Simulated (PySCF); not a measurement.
# CH6F2Ge2: NMR shifts at several levels of theory

Aim: compute the NMR shifts of CH6F2Ge2 (`[F][GeH2][C@H](F)[GeH3]`) at several levels, and see how far they spread and what each costs.

The runs use PySCF 2.14.0, with density-fitted response routines of our own; the level of theory stands in each step. All values are computed, except where a source is named. Atoms are numbered from 0 throughout.

### Step 1. The molecule as given

11 atoms, charge 0, multiplicity 1; geometry from: GFN2-xTB. The atoms were then displaced at random by about 0.01 Å, so the start is not that level's minimum.

Bonds of the start (Å): F0–Ge1 1.75, Ge1–C2 2.00, C2–F3 1.40, C2–Ge4 1.97, Ge1–H5 1.51, Ge1–H6 1.50, C2–H7 1.11, Ge4–H8 1.46, Ge4–H9 1.50, Ge4–H10 1.50.

### Step 2. Relaxing the molecule at PBE0-D3(BJ)/def2-SVP

Job settings and geometry (Å):

```
{"job": {"xc": "PBE0", "basis": "def2-SVP", "d3": "d3bj", "grid": 1, "shake": 0.01, "kind": "geom"}, "charge": 0, "multiplicity": 1}
F      2.192000    -0.420620    -1.507410
Ge     1.480250    -0.792170     0.048030
C      0.149340     0.668020     0.360530
F      0.131770     0.871280     1.747510
Ge    -1.679710     0.303200    -0.264130
H      2.671700    -0.745250     0.970610
H      0.946120    -2.173060    -0.179140
H      0.577400     1.608380    -0.052960
H     -1.714250     0.232060    -1.723100
H     -2.566420     1.407750     0.241380
H     -2.150100    -0.985420     0.343000
```

Launch:

```
OMP_NUM_THREADS=1 python probes_run.py task.json out
```

The driver reads the jobs from task.json and runs them one after another.

Output:

```text
step   0  E = -4393.93438320  max force = 0.029962
step   1  E = -4393.94003805  max force = 0.010063
step   2  E = -4393.94114561  max force = 0.002368
step   3  E = -4393.94120268  max force = 0.000607
step   4  E = -4393.94122092  max force = 0.000848
step   5  E = -4393.94122739  max force = 0.000671
step   6  E = -4393.94123347  max force = 0.000418
optimisation converged
```

Wall time 70 s (1 thread of Arm Neoverse V2, shared host); peak memory 0.54 GiB.

Step by step:

```csv
step,energy from step 0 (eV),largest force component (eV/Å)
0,0.0000,1.5407
1,-0.1539,0.5175
2,-0.1840,0.1218
3,-0.1856,0.0312
4,-0.1861,0.0436
5,-0.1862,0.0345
6,-0.1864,0.0215
```

Close pairs (by a distance rule), those that changed most:

```csv
bond,before (Å),after (Å),change (Å)
Ge4–H8,1.461,1.539,+0.078
Ge1–H6,1.498,1.538,+0.040
Ge4–H10,1.500,1.538,+0.037
Ge1–C2,2.000,1.967,-0.033
Ge4–H9,1.504,1.537,+0.033
Ge1–H5,1.508,1.536,+0.028
C2–F3,1.402,1.391,-0.011
C2–H7,1.113,1.104,-0.009
```

The final coordinates are the input of the step that follows.

```csv
at the end point,value
point group (found at 0.08 Å tolerance),C1
"rotational constants (GHz, main isotopes)","3.235, 0.952, 0.802"
dipole moment (D),0.91
```

### Step 3. Nuclear shieldings: PBE0/pcSseg-1

Job settings and geometry (Å):

```
{"job": {"kind": "nmr", "xc": "PBE0", "basis": "pcSseg-1", "pop": false}, "charge": 0, "multiplicity": 1}
F      2.032389    -0.149466    -1.664345
Ge     1.525066    -0.657861    -0.070569
C      0.148255     0.638999     0.470092
F      0.119296     0.675168     1.860410
Ge    -1.658323     0.213458    -0.203776
H      2.752491    -0.581732     0.849339
H      0.977787    -2.085866    -0.230210
H      0.459889     1.628639     0.092279
H     -1.591909     0.143086    -1.739607
H     -2.651144     1.295555     0.248830
H     -2.075828    -1.152432     0.365545
```

With the program's defaults for keys left out, this is: GIAO PBE0/pcSseg-1 NMR shielding, non-relativistic, gas phase.

Output:

```text
coarse grid: 45448 points
cycle   1  E = -4394.0325437815  dE = -1.134e+00  |g| = 1.367e+00  |ddm| = 3.126e+00
cycle   2  E = -4393.8380928066  dE =  1.945e-01  |g| = 1.730e+00  |ddm| = 1.553e+00
cycle   3  E = -4394.1733943841  dE = -3.353e-01  |g| = 2.917e-01  |ddm| = 1.094e+00
cycle   4  E = -4394.1851515281  dE = -1.176e-02  |g| = 8.294e-02  |ddm| = 1.856e-01
cycle   5  E = -4394.1858734297  dE = -7.219e-04  |g| = 1.258e-02  |ddm| = 5.153e-02
cycle   6  E = -4394.1858997775  dE = -2.635e-05  |g| = 4.713e-03  |ddm| = 1.315e-02
cycle   7  E = -4394.1859032844  dE = -3.507e-06  |g| = 7.831e-04  |ddm| = 3.405e-03
final grid: 92728 points
cycle   8  E = -4394.1859680306  dE =  4.226e-09  |g| = 1.060e-03  |ddm| = 1.518e-03
cycle   9  E = -4394.1859678380  dE =  1.926e-07  |g| = 1.549e-03  |ddm| = 1.378e-03
cycle  10  E = -4394.1859682002  dE = -3.622e-07  |g| = 9.183e-05  |ddm| = 7.982e-04
cycle  11  E = -4394.1859682020  dE = -1.763e-09  |g| = 2.132e-05  |ddm| = 8.579e-05
cycle  12  E = -4394.1859682020  dE = -3.456e-11  |g| = 2.640e-06  |ddm| = 1.109e-05
converged SCF energy = -4394.1859682020

GIAO shielding tensors (ppm)
atom      isotropic    diamagn.    paramagn.     s11        s22        s33       span
  0 F      420.186     475.685     -55.499    390.157    411.450    458.952     68.794
  1 Ge    1315.553    2754.441   -1438.888   1226.512   1273.934   1446.214    219.702
  2 C      103.466     251.992    -148.527     49.737     73.735    186.925    137.189
  3 F      471.235     474.995      -3.760    423.286    476.582    513.837     90.551
  4 Ge    1553.465    2755.795   -1202.330   1461.552   1554.844   1643.999    182.448
  5 H       25.675      26.947      -1.272     19.731     20.962     36.331     16.600
  6 H       25.870      27.687      -1.817     20.057     22.036     35.518     15.460
  7 H       25.952      30.470      -4.518     24.597     25.356     27.902      3.305
  8 H       27.104      28.285      -1.181     20.529     23.113     37.670     17.141
  9 H       26.905      27.669      -0.764     20.538     21.888     38.288     17.751
 10 H       27.166      28.315      -1.149     20.931     23.126     37.439     16.508
```

Run time: 20 s. Hardware: 1 thread of Arm Neoverse V2, shared host; peak memory 0.92 GiB.

Shifts follow as δ = σ(reference) − σ, with reference shieldings (ppm) from runs at the same level and on the same kind of geometry: 1H TMS 31.27, 13C TMS 184.4, 19F CFCl3 177.2, 73Ge GeMe4 1330. The references are single molecules in the gas phase, so shifts against H2O, NH3, PH3, H3PO4 or CFCl3 are not on the usual liquid scales and can be off by tens of ppm. Atoms listed in one row are averaged.

```csv
atoms,environment,σ (ppm),δ (ppm)
C2,sp3 CH bonded to F and 2 Ge,103.5,80.9
H5,"hydrogen on a germanium bonded to C, F",25.67,5.59
H6,"hydrogen on a germanium bonded to C, F",25.87,5.40
H7,hydrogen on an sp3 CH bonded to F and 2 Ge,25.95,5.32
"H8, H9, H10",hydrogen on a germanium bonded to C,27.06,4.21
F0,fluorine bonded to Ge,420.2,-242.9
F3,fluorine on an sp3 carbon,471.2,-294.0
Ge1,"germanium bonded to C, F, 2 H",1316,15
Ge4,"germanium bonded to C, 3 H",1553,-223
```

### Step 4. Shielding tensors: mPW1PW91/pcSseg-1

Settings changed since step 3:

```diff
@@ -1,2 +1,2 @@
-{"job": {"kind": "nmr", "xc": "PBE0", "basis": "pcSseg-1", "pop": false}, "charge": 0, "multiplicity": 1}
+{"job": {"kind": "nmr", "xc": "mPW1PW91", "basis": "pcSseg-1", "pop": false}, "charge": 0, "multiplicity": 1}
 F      2.032389    -0.149466    -1.664345
```

With the program's defaults for keys left out, this is: GIAO mPW1PW91/pcSseg-1 NMR shielding, non-relativistic, gas phase.

Output:

```text
coarse grid: 45448 points
cycle   1  E = -4395.0796449526  dE = -1.128e+00  |g| = 1.364e+00  |ddm| = 3.123e+00
cycle   2  E = -4394.8776932656  dE =  2.020e-01  |g| = 1.744e+00  |ddm| = 1.561e+00
cycle   3  E = -4395.2224962241  dE = -3.448e-01  |g| = 2.903e-01  |ddm| = 1.098e+00
cycle   4  E = -4395.2340952515  dE = -1.160e-02  |g| = 8.313e-02  |ddm| = 1.835e-01
cycle   5  E = -4395.2348174473  dE = -7.222e-04  |g| = 1.271e-02  |ddm| = 5.166e-02
cycle   6  E = -4395.2348440963  dE = -2.665e-05  |g| = 4.791e-03  |ddm| = 1.311e-02
cycle   7  E = -4395.2348476528  dE = -3.556e-06  |g| = 8.071e-04  |ddm| = 3.396e-03
final grid: 92728 points
cycle   8  E = -4395.2349149224  dE =  4.501e-09  |g| = 1.074e-03  |ddm| = 1.576e-03
cycle   9  E = -4395.2349147207  dE =  2.017e-07  |g| = 1.573e-03  |ddm| = 1.405e-03
cycle  10  E = -4395.2349150990  dE = -3.783e-07  |g| = 9.011e-05  |ddm| = 8.131e-04
cycle  11  E = -4395.2349151007  dE = -1.703e-09  |g| = 2.212e-05  |ddm| = 8.573e-05
cycle  12  E = -4395.2349151008  dE = -4.366e-11  |g| = 2.678e-06  |ddm| = 1.107e-05
converged SCF energy = -4395.2349151008

GIAO shielding tensors (ppm)
atom      isotropic    diamagn.    paramagn.     s11        s22        s33       span
  0 F      419.849     475.849     -56.000    391.217    411.072    457.258     66.041
  1 Ge    1309.884    2754.627   -1444.743   1222.007   1268.762   1438.884    216.877
  2 C      102.423     252.286    -149.863     48.800     72.978    185.490    136.689
  3 F      470.779     475.182      -4.403    423.192    475.753    513.392     90.200
  4 Ge    1545.199    2755.955   -1210.756   1454.059   1547.197   1634.341    180.282
  5 H       25.746      27.000      -1.254     19.806     21.040     36.391     16.586
  6 H       25.936      27.754      -1.818     20.125     22.103     35.581     15.457
  7 H       26.017      30.555      -4.538     24.687     25.411     27.953      3.266
  8 H       27.164      28.349      -1.186     20.601     23.183     37.706     17.106
  9 H       26.965      27.710      -0.745     20.617     21.958     38.321     17.704
 10 H       27.221      28.376      -1.155     20.997     23.193     37.474     16.477
```

Run time: 20 s. Hardware: 1 thread of Arm Neoverse V2, shared host; peak memory 0.92 GiB.

This run: δ C2 81.1, F0 -242.0, F3 -292.9, Ge1 15, H5 5.57, H6 5.38 ppm.

### Step 5. NMR shieldings: WP04/pcSseg-1

Settings changed since step 4:

```diff
@@ -1,2 +1,2 @@
-{"job": {"kind": "nmr", "xc": "mPW1PW91", "basis": "pcSseg-1", "pop": false}, "charge": 0, "multiplicity": 1}
+{"job": {"kind": "nmr", "xc": "WP04", "basis": "pcSseg-1", "pop": false}, "charge": 0, "multiplicity": 1}
 F      2.032389    -0.149466    -1.664345
```

Level: GIAO WP04/pcSseg-1 NMR shielding, non-relativistic, gas phase.

Output:

```text
coarse grid: 45448 points
cycle   1  E = -4421.6507114262  dE = -1.058e+00  |g| = 1.233e+00  |ddm| = 3.097e+00
cycle   2  E = -4421.0608777405  dE =  5.898e-01  |g| = 2.263e+00  |ddm| = 2.061e+00
cycle   3  E = -4421.8420210535  dE = -7.811e-01  |g| = 2.340e-01  |ddm| = 1.576e+00
cycle   4  E = -4421.8479643195  dE = -5.943e-03  |g| = 1.545e-01  |ddm| = 2.540e-01
cycle   5  E = -4421.8520549921  dE = -4.091e-03  |g| = 1.354e-02  |ddm| = 1.143e-01
cycle   6  E = -4421.8520836412  dE = -2.865e-05  |g| = 5.525e-03  |ddm| = 1.147e-02
cycle   7  E = -4421.8520876699  dE = -4.029e-06  |g| = 1.831e-03  |ddm| = 3.872e-03
final grid: 92728 points
cycle   8  E = -4421.8521884427  dE =  1.169e-06  |g| = 3.135e-03  |ddm| = 3.780e-03
cycle   9  E = -4421.8521843342  dE =  4.108e-06  |g| = 5.547e-03  |ddm| = 5.615e-03
cycle  10  E = -4421.8521903854  dE = -6.051e-06  |g| = 2.064e-04  |ddm| = 3.502e-03
cycle  11  E = -4421.8521903913  dE = -5.908e-09  |g| = 3.519e-05  |ddm| = 1.549e-04
cycle  12  E = -4421.8521903915  dE = -2.356e-10  |g| = 8.287e-06  |ddm| = 2.941e-05
converged SCF energy = -4421.8521903915

GIAO shielding tensors (ppm)
atom      isotropic    diamagn.    paramagn.     s11        s22        s33       span
  0 F      407.757     479.211     -71.454    391.178    401.649    430.442     39.264
  1 Ge    1298.052    2759.906   -1461.853   1226.338   1268.434   1399.385    173.047
  2 C       85.180     255.097    -169.917     30.278     58.939    166.323    136.046
  3 F      455.380     478.172     -22.792    421.496    453.746    490.898     69.402
  4 Ge    1483.927    2760.997   -1277.070   1400.431   1489.886   1561.463    161.033
  5 H       26.572      27.792      -1.220     20.788     21.951     36.978     16.190
  6 H       26.740      28.808      -2.067     21.035     22.934     36.252     15.217
  7 H       26.445      31.110      -4.665     25.388     25.816     28.129      2.742
  8 H       27.892      29.322      -1.430     21.606     24.076     37.993     16.387
  9 H       27.702      28.390      -0.688     21.647     22.897     38.560     16.913
 10 H       27.934      29.344      -1.410     21.952     24.080     37.771     15.819
```

It took 20 s on 1 thread of Arm Neoverse V2, shared host; peak memory 0.92 GiB.

Key values: δ C2 87.3, F0 -230.8, F3 -278.4, Ge1 -22, H7 5.12, H5 4.99 ppm.

### Step 6. Shielding tensors: B97-2/pcSseg-1

Settings changed since step 5:

```diff
@@ -1,2 +1,2 @@
-{"job": {"kind": "nmr", "xc": "WP04", "basis": "pcSseg-1", "pop": false}, "charge": 0, "multiplicity": 1}
+{"job": {"kind": "nmr", "xc": "B97-2", "basis": "pcSseg-1", "pop": false}, "charge": 0, "multiplicity": 1}
 F      2.032389    -0.149466    -1.664345
```

Method: GIAO B97-2/pcSseg-1 NMR shielding, non-relativistic, gas phase.

Output:

```text
coarse grid: 45448 points
cycle   1  E = -4395.8229882160  dE = -1.129e+00  |g| = 1.259e+00  |ddm| = 3.107e+00
cycle   2  E = -4395.5963667223  dE =  2.266e-01  |g| = 1.706e+00  |ddm| = 1.556e+00
cycle   3  E = -4395.9527425348  dE = -3.564e-01  |g| = 2.817e-01  |ddm| = 1.123e+00
cycle   4  E = -4395.9637471049  dE = -1.100e-02  |g| = 8.959e-02  |ddm| = 1.896e-01
cycle   5  E = -4395.9646160903  dE = -8.690e-04  |g| = 1.392e-02  |ddm| = 5.837e-02
cycle   6  E = -4395.9646479134  dE = -3.182e-05  |g| = 5.334e-03  |ddm| = 1.417e-02
cycle   7  E = -4395.9646520286  dE = -4.115e-06  |g| = 9.307e-04  |ddm| = 3.551e-03
final grid: 92728 points
cycle   8  E = -4395.9647604984  dE =  7.660e-08  |g| = 1.318e-03  |ddm| = 1.818e-03
cycle   9  E = -4395.9647600934  dE =  4.050e-07  |g| = 2.025e-03  |ddm| = 1.967e-03
cycle  10  E = -4395.9647607965  dE = -7.031e-07  |g| = 1.068e-04  |ddm| = 1.168e-03
cycle  11  E = -4395.9647607987  dE = -2.204e-09  |g| = 2.426e-05  |ddm| = 9.655e-05
cycle  12  E = -4395.9647607988  dE = -6.185e-11  |g| = 3.515e-06  |ddm| = 1.402e-05
converged SCF energy = -4395.9647607988

GIAO shielding tensors (ppm)
atom      isotropic    diamagn.    paramagn.     s11        s22        s33       span
  0 F      416.974     476.024     -59.049    391.543    407.352    452.028     60.486
  1 Ge    1314.357    2755.489   -1441.132   1229.392   1274.501   1439.177    209.785
  2 C      102.868     252.189    -149.321     50.019     74.368    184.218    134.198
  3 F      467.166     475.212      -8.046    422.094    471.127    508.277     86.184
  4 Ge    1541.777    2756.802   -1215.025   1450.896   1544.562   1629.873    178.977
  5 H       25.851      27.132      -1.281     19.948     21.172     36.433     16.485
  6 H       26.039      27.919      -1.879     20.263     22.220     35.635     15.372
  7 H       26.082      30.599      -4.517     24.760     25.485     28.002      3.242
  8 H       27.256      28.498      -1.243     20.756     23.314     37.697     16.941
  9 H       27.060      27.832      -0.772     20.770     22.100     38.309     17.540
 10 H       27.318      28.527      -1.209     21.151     23.331     37.472     16.320
```

Run time: 20 s. Hardware: 1 thread of Arm Neoverse V2, shared host; peak memory 0.92 GiB.

This run: δ C2 80.8, F0 -238.9, F3 -289.0, Ge1 7, H5 5.52, H6 5.34 ppm.

### Step 7. Nuclear shieldings: BHandHLYP/pcSseg-1

Settings changed since step 6:

```diff
@@ -1,2 +1,2 @@
-{"job": {"kind": "nmr", "xc": "B97-2", "basis": "pcSseg-1", "pop": false}, "charge": 0, "multiplicity": 1}
+{"job": {"kind": "nmr", "xc": "BHandHLYP", "basis": "pcSseg-1", "pop": false}, "charge": 0, "multiplicity": 1}
 F      2.032389    -0.149466    -1.664345
```

With the program's defaults for keys left out, this is: GIAO BHandHLYP/pcSseg-1 NMR shielding, non-relativistic, gas phase.

Output:

```text
coarse grid: 45448 points
cycle   1  E = -4394.6578453098  dE = -1.204e+00  |g| = 1.186e+00  |ddm| = 3.058e+00
cycle   2  E = -4394.6187511224  dE =  3.909e-02  |g| = 1.240e+00  |ddm| = 1.177e+00
cycle   3  E = -4394.7927085919  dE = -1.740e-01  |g| = 1.379e-01  |ddm| = 6.969e-01
cycle   4  E = -4394.7951580963  dE = -2.450e-03  |g| = 5.227e-02  |ddm| = 9.060e-02
cycle   5  E = -4394.7954514188  dE = -2.933e-04  |g| = 5.020e-03  |ddm| = 2.779e-02
cycle   6  E = -4394.7954560772  dE = -4.658e-06  |g| = 2.608e-03  |ddm| = 6.557e-03
final grid: 92728 points
cycle   7  E = -4394.7955228715  dE = -4.637e-08  |g| = 2.839e-03  |ddm| = 3.059e-03
cycle   8  E = -4394.7955226364  dE =  2.351e-07  |g| = 3.147e-03  |ddm| = 2.988e-03
cycle   9  E = -4394.7955239162  dE = -1.280e-06  |g| = 1.643e-04  |ddm| = 1.539e-03
cycle  10  E = -4394.7955239205  dE = -4.216e-09  |g| = 2.259e-05  |ddm| = 1.033e-04
cycle  11  E = -4394.7955239207  dE = -2.710e-10  |g| = 1.136e-05  |ddm| = 4.801e-05
converged SCF energy = -4394.7955239207

GIAO shielding tensors (ppm)
atom      isotropic    diamagn.    paramagn.     s11        s22        s33       span
  0 F      432.625     476.684     -44.059    404.440    426.383    467.051     62.612
  1 Ge    1372.495    2753.625   -1381.130   1294.793   1339.076   1483.615    188.822
  2 C      106.131     251.143    -145.012     52.441     76.621    189.332    136.892
  3 F      486.104     475.955      10.149    436.721    489.403    532.187     95.466
  4 Ge    1586.691    2754.919   -1168.228   1501.195   1587.125   1671.753    170.558
  5 H       26.056      27.139      -1.083     20.105     21.297     36.766     16.661
  6 H       26.258      27.889      -1.631     20.412     22.394     35.968     15.557
  7 H       26.341      30.539      -4.198     25.029     25.602     28.393      3.364
  8 H       27.421      28.479      -1.057     20.853     23.395     38.016     17.164
  9 H       27.185      27.851      -0.666     20.821     22.155     38.578     17.757
 10 H       27.432      28.502      -1.070     21.187     23.374     37.734     16.547
```

Wall time 19 s (1 thread of Arm Neoverse V2, shared host); peak memory 0.92 GiB.

Key values: δ C2 77.8, F0 -228.3, F3 -281.8, Ge1 1, H5 5.39, H6 5.19 ppm.

### Step 8. Nuclear shieldings: CAM-B3LYP/pcSseg-1

Settings changed since step 7:

```diff
@@ -1,2 +1,2 @@
-{"job": {"kind": "nmr", "xc": "BHandHLYP", "basis": "pcSseg-1", "pop": false}, "charge": 0, "multiplicity": 1}
+{"job": {"kind": "nmr", "xc": "CAM-B3LYP", "basis": "pcSseg-1", "pop": false}, "charge": 0, "multiplicity": 1}
 F      2.032389    -0.149466    -1.664345
```

Level: GIAO CAM-B3LYP/pcSseg-1 NMR shielding, non-relativistic, gas phase.

Output:

```text
coarse grid: 45448 points
cycle   1  E = -4394.9700526717  dE = -1.155e+00  |g| = 1.411e+00  |ddm| = 3.076e+00
cycle   2  E = -4394.8647219287  dE =  1.053e-01  |g| = 1.609e+00  |ddm| = 1.438e+00
cycle   3  E = -4395.1364867895  dE = -2.718e-01  |g| = 2.025e-01  |ddm| = 8.847e-01
cycle   4  E = -4395.1416072103  dE = -5.120e-03  |g| = 7.019e-02  |ddm| = 1.239e-01
cycle   5  E = -4395.1421091910  dE = -5.020e-04  |g| = 6.329e-03  |ddm| = 3.496e-02
cycle   6  E = -4395.1421149972  dE = -5.806e-06  |g| = 4.119e-03  |ddm| = 7.893e-03
cycle   7  E = -4395.1421172885  dE = -2.291e-06  |g| = 6.685e-04  |ddm| = 2.539e-03
final grid: 92728 points
cycle   8  E = -4395.1421877230  dE = -6.201e-08  |g| = 7.464e-04  |ddm| = 1.199e-03
cycle   9  E = -4395.1421876680  dE =  5.500e-08  |g| = 9.799e-04  |ddm| = 7.968e-04
cycle  10  E = -4395.1421878103  dE = -1.423e-07  |g| = 2.282e-05  |ddm| = 4.352e-04
cycle  11  E = -4395.1421878105  dE = -2.346e-10  |g| = 1.153e-05  |ddm| = 3.955e-05
converged SCF energy = -4395.1421878105

GIAO shielding tensors (ppm)
atom      isotropic    diamagn.    paramagn.     s11        s22        s33       span
  0 F      422.958     476.169     -53.211    392.567    414.287    462.020     69.453
  1 Ge    1299.571    2754.006   -1454.435   1207.025   1255.748   1435.939    228.914
  2 C       99.668     251.506    -151.838     44.848     69.092    185.063    140.215
  3 F      476.950     475.787       1.163    427.833    482.661    520.357     92.524
  4 Ge    1542.458    2754.986   -1212.528   1449.760   1540.796   1636.817    187.058
  5 H       25.770      27.085      -1.315     19.851     21.072     36.388     16.537
  6 H       25.959      27.890      -1.930     20.170     22.131     35.577     15.408
  7 H       26.054      30.522      -4.468     24.713     25.500     27.950      3.238
  8 H       27.204      28.394      -1.191     20.645     23.203     37.764     17.119
  9 H       26.997      27.726      -0.730     20.655     21.986     38.350     17.695
 10 H       27.249      28.434      -1.185     21.028     23.210     37.510     16.482
```

Run time: 27 s. Hardware: 1 thread of Arm Neoverse V2, shared host; peak memory 0.99 GiB.

In short: δ C2 82.8, F0 -233.9, F3 -287.9, Ge1 15, H5 5.56, H6 5.37 ppm.

(Part 1 of 2 ends here.)
